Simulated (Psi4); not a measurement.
**M06-2X/cc-pVDZ run of CH6O2Si (SMILES C[SiH](O)O)**

What is the vertical ionisation energy of CH6O2Si at M06-2X/cc-pVDZ? 

The results are computed with Psi4 1.11.

1 further run of the same task is left out (set aside as unsound or not needed).

### Step 1. The system as given

CH6O2Si has 10 atoms, charge 0, and is taken as a singlet. SMILES: `C[SiH](O)O`. The shape is that of a PBE0-D4/def2-TZVP optimisation. This is one conformer, not always the lowest.

Bond lengths: C1–Si2 1.852 Å, Si2–O3 1.647 Å, Si2–O4 1.646 Å, C1–H5 1.093 Å, C1–H6 1.093 Å, C1–H7 1.092 Å, Si2–H8 1.484 Å, O3–H9 0.958 Å, O4–H10 0.958 Å. Some angles: C1–Si2–O3 105.2°, C1–Si2–O4 112.8°, O3–Si2–O4 112.2°, C1–Si2–H8 113.0°, O3–Si2–H8 110.8°, O4–Si2–H8 103.1°, Si2–C1–H5 111.0°, Si2–C1–H6 110.6°, Si2–C1–H7 110.8°, Si2–O3–H9 117.2°.

### Step 2. Energy and forces at M06-2X/cc-pVDZ

ch6o2si.xyz reads:

```xyz
10
CH6O2Si
C     -1.293000     0.347800    -0.146400
Si     0.517500     0.180000     0.206800
O      0.650400    -1.156000     1.160800
O      1.425000     0.058500    -1.161600
H     -1.681100    -0.549800    -0.635600
H     -1.853400     0.489100     0.780800
H     -1.484400     1.203800    -0.797400
H      1.088600     1.369900     0.884700
H      1.521500    -1.366900     1.499800
H      1.192100    -0.627600    -1.788900
```

calc.py reads:

```python
import psi4

psi4.set_memory('1600 MB')
psi4.set_num_threads(1)
psi4.core.set_output_file('output.dat', False)

with open('ch6o2si.xyz') as f:
    atoms = ''.join(f.readlines()[2:])
geom = psi4.geometry('0 1\n' + atoms + 'symmetry c1')

psi4.set_options({
    'basis': 'cc-pVDZ',
    'puream': True,
    'e_convergence': 1e-09,
    'd_convergence': 1e-08,
    'scf_type': 'pk',
    'dft_radial_points': 99,
    'dft_spherical_points': 590,
})

E, wfn = psi4.gradient('m06-2x', molecule=geom, return_wfn=True)
psi4.oeprop(wfn, 'LOWDIN_CHARGES', 'QUADRUPOLE', 'WIBERG_LOWDIN_INDICES', title='M06-2X')
print('gradient / Eh bohr^-1')
print(E.np.round(6))
print(f'energy = {wfn.energy():.10f} Eh')
```

The run is started by

```sh
$ python calc.py
```

output.dat:

```text
[...]
  Running in c1 symmetry.
[...]
  Nuclear repulsion =  183.964371714482013
[...]
  Multiplicity = 1
[...]
  Nalpha       = 21
  Nbeta        = 21
[...]
    Number of basis functions: 90
[...]
   @RKS iter   1:  -481.35476382006578   -4.08533e-01   9.25923e-03 ADIIS/DIIS
[...]
   @RKS iter  11:  -481.65257406157650   -9.54969e-12   7.28938e-09 DIIS
[...]
    Orbital Energies [Eh]
    ---------------------
    Doubly Occupied:
       1A    -67.056795     2A    -19.627531     3A    -19.627319
       4A    -10.523991     5A     -5.581064     6A     -3.891075
       7A     -3.889600     8A     -3.888418     9A     -1.127548
      10A     -1.105719    11A     -0.786575    12A     -0.637626
      13A     -0.591578    14A     -0.487211    15A     -0.478962
      16A     -0.461858    17A     -0.447983    18A     -0.441478
      19A     -0.389416    20A     -0.385491    21A     -0.353710
[...]
  @RKS Final Energy:  -481.65257406157650
   => Energetics <=
    Nuclear Repulsion Energy =            183.9643717144820130
    One-Electron Energy =               -1029.7036449527681725
    Two-Electron Energy =                 386.0021450438767374
    DFT Exchange-Correlation Energy =     -21.9154458671671044
    Empirical Dispersion Energy =           0.0000000000000000
    VV10 Nonlocal Energy =                  0.0000000000000000
    Total Energy =                       -481.6525740615765017
[...]
  -Total Gradient:
     Atom            X                  Y                   Z
    ------   -----------------  -----------------  -----------------
       1       -0.000434488675    -0.000068827797     0.000182377340
       2        0.009363821382    -0.017552502581    -0.006555907367
       3        0.004676806977     0.016741058319    -0.009779524435
       4       -0.014004693762    -0.002992866552     0.013870596315
       5        0.001385344911     0.004178581950     0.002161202216
       6        0.002180988681    -0.000589181816    -0.004300954755
       7        0.000703547512    -0.003884189651     0.002893526981
       8       -0.000233637124    -0.001140106054    -0.000194127773
       9       -0.005824740627     0.000701458676    -0.001947255846
      10        0.002239261048     0.004494415137     0.003585882776
[...]
 Multipole Moments:
 ------------------------------------------------------------------------------------
     Multipole            Electronic (a.u.)      Nuclear  (a.u.)        Total (a.u.)
 ------------------------------------------------------------------------------------
 L = 1.  Multiply by 2.5417464519 to convert [e a0] to [Debye]
 Dipole X            :          3.3368782           -3.3620048           -0.0251265
 Dipole Y            :         -1.3958379            1.0518773           -0.3439606
 Dipole Z            :          0.1643102           -0.3355948           -0.1712846
 Magnitude           :                                                    0.3850697
 L = 2.  Multiply by 1.3450342976 to convert [e a0^2] to [Debye ang]
 Quadrupole XX       :       -171.7962392          148.5687396          -23.2274996
 Quadrupole XY       :         28.0058221          -30.6298971           -2.6240751
[...]
```

On the terminal:

```text
gradient / Eh bohr^-1
[[-4.3400e-04 -6.9000e-05  1.8200e-04]
 [ 9.3640e-03 -1.7553e-02 -6.5560e-03]
 [ 4.6770e-03  1.6741e-02 -9.7800e-03]
 [-1.4005e-02 -2.9930e-03  1.3871e-02]
 [ 1.3850e-03  4.1790e-03  2.1610e-03]
 [ 2.1810e-03 -5.8900e-04 -4.3010e-03]
 [ 7.0400e-04 -3.8840e-03  2.8940e-03]
 [-2.3400e-04 -1.1400e-03 -1.9400e-04]
 [-5.8250e-03  7.0100e-04 -1.9470e-03]
 [ 2.2390e-03  4.4940e-03  3.5860e-03]]
energy = -481.6525740616 Eh
```

Run time: 94 s. Hardware: 1 thread of Intel Xeon Platinum 8259CL at 2.50GHz (Skylake/Cascade Lake), shared host; peak memory 1.1 GiB.

### Step 3. The doublet cation at the same level

job.json reads:

```json
{
  "schema_name": "qcschema_input",
  "schema_version": 1,
  "molecule": {
    "schema_name": "qcschema_molecule",
    "schema_version": 2,
    "symbols": ["C", "Si", "O", "O", "H", "H", "H", "H", "H", "H"],
    "geometry": [-2.44341588, 0.65724675, -0.2766559, 0.97793327, 0.3401507, 0.39079536, 1.22907787, -2.1845234, 2.19359409, 2.69285973, 0.11054898, -2.19510587, -3.17681859, -1.03897142, -1.20110992, -3.5024184, 0.92426505, 1.47549816, -2.80510946, 2.27485231, -1.50686761, 2.05715586, 2.58873582, 1.6718407, 2.8752183, -2.58306664, 2.83421124, 2.25274251, -1.18599212, -3.38053106],
    "molecular_charge": 1,
    "molecular_multiplicity": 2,
    "fix_symmetry": "c1",
    "fix_com": true,
    "fix_orientation": true
  },
  "driver": "gradient",
  "model": {
    "method": "m06-2x",
    "basis": "cc-pVDZ"
  },
  "keywords": {
    "reference": "uks",
    "puream": true,
    "e_convergence": 1e-09,
    "d_convergence": 1e-08,
    "scf_type": "pk",
    "dft_radial_points": 99,
    "dft_spherical_points": 590,
    "maxiter": 100,
    "scf_properties": ["MAYER_INDICES", "DIPOLE", "MULLIKEN_CHARGES"]
  }
}
```

The run is started by

```sh
$ psi4 --qcschema job.json -n 1 --memory 1600MB
```

stdout, shortened:

```text
[...]
  Running in c1 symmetry.
[...]
  Nuclear repulsion =  183.964371712465692
[...]
  Multiplicity = 2
[...]
  Nalpha       = 21
  Nbeta        = 20
[...]
    Number of basis functions: 90
[...]
   @UKS iter   1:  -480.98770472809025   -4.14736e-02   8.36074e-03 DIIS/ADIIS
[...]
   @UKS iter  21:  -481.25229781627309   -1.46088e-11   6.25252e-09 DIIS
[...]
   @S^2 Observed:                7.594347345E-01
[...]
  @UKS Final Energy:  -481.25229781627309
   => Energetics <=
    Nuclear Repulsion Energy =            183.9643717124656916
    One-Electron Energy =               -1019.1499128905118141
    Two-Electron Energy =                 375.6667561666176312
    DFT Exchange-Correlation Energy =     -21.7335128048445512
    Empirical Dispersion Energy =           0.0000000000000000
    VV10 Nonlocal Energy =                  0.0000000000000000
    Total Energy =                       -481.2522978162730851
[...]
 Multipole Moments:
[...]
  Mulliken Charges: (a.u.)
   Center  Symbol    Alpha    Beta     Spin     Total
       1     C     3.28211  2.91602  0.36610 -0.19813
       2    SI     6.69658  6.66584  0.03074  0.63758
       3     O     4.19895  4.06838  0.13057 -0.26733
       4     O     4.22548  4.00886  0.21662 -0.23435
       5     H     0.42429  0.41587  0.00842  0.15984
       6     H     0.42121  0.41530  0.00590  0.16349
       7     H     0.41882  0.42798 -0.00916  0.15320
       8     H     0.56377  0.31869  0.24508  0.11754
       9     H     0.38500  0.38076  0.00423  0.23424
      10     H     0.38378  0.38229  0.00149  0.23393
[...]
  -Total Gradient:
     Atom            X                  Y                   Z
    ------   -----------------  -----------------  -----------------
       1        0.051109723302    -0.017803180998     0.017225803255
       2       -0.033929099968     0.033199118966    -0.005984694985
       3        0.014289594969    -0.015376272698    -0.001576485388
       4        0.013678938800    -0.017933389261    -0.002392613224
       5       -0.011683400097     0.011445896368     0.003610026519
       6       -0.009057145668    -0.001273082566    -0.014163496597
       7       -0.005866510924    -0.005587567240     0.003272458798
       8        0.002317016249    -0.014354109649    -0.009109075486
       9       -0.013698998464     0.011852774155    -0.002835535984
      10       -0.007150542082     0.015768782009     0.011872131226
[...]
```

Wall time 3.2 min (1 thread of Intel Xeon Platinum 8259CL at 2.50GHz (Skylake/Cascade Lake), shared host); peak memory 1.1 GiB.

### Step 4. Results

At M06-2X/cc-pVDZ:

```
                                          quantity          value
                     singlet CH6O2Si: total energy  -481.65257 Eh
                    singlet CH6O2Si: dipole moment         0.98 D
                      singlet CH6O2Si: HOMO energy       -9.62 eV
                      singlet CH6O2Si: LUMO energy        2.24 eV
                    singlet CH6O2Si: HOMO–LUMO gap       11.86 eV
         singlet CH6O2Si: largest force on an atom     1.077 eV/Å
                      doublet cation: total energy  -481.25230 Eh
doublet cation: HOMO energy (highest over α and β)      -16.25 eV
 doublet cation: LUMO energy (lowest over α and β)      -12.19 eV
                              doublet cation: ⟨S²⟩          0.759
          doublet cation: largest force on an atom     2.921 eV/Å
vertical ionisation energy (to the doublet cation)      10.892 eV
```

**Reading.** Removing an electron at fixed nuclei costs 10.89 eV (1051 kJ/mol). The largest force (singlet CH6O2Si) is 1.08 eV/Å: the shape isn't a stationary point for this species at this level. The negative HOMO energy of the first species, 9.62 eV, lies 1.27 eV below that difference.
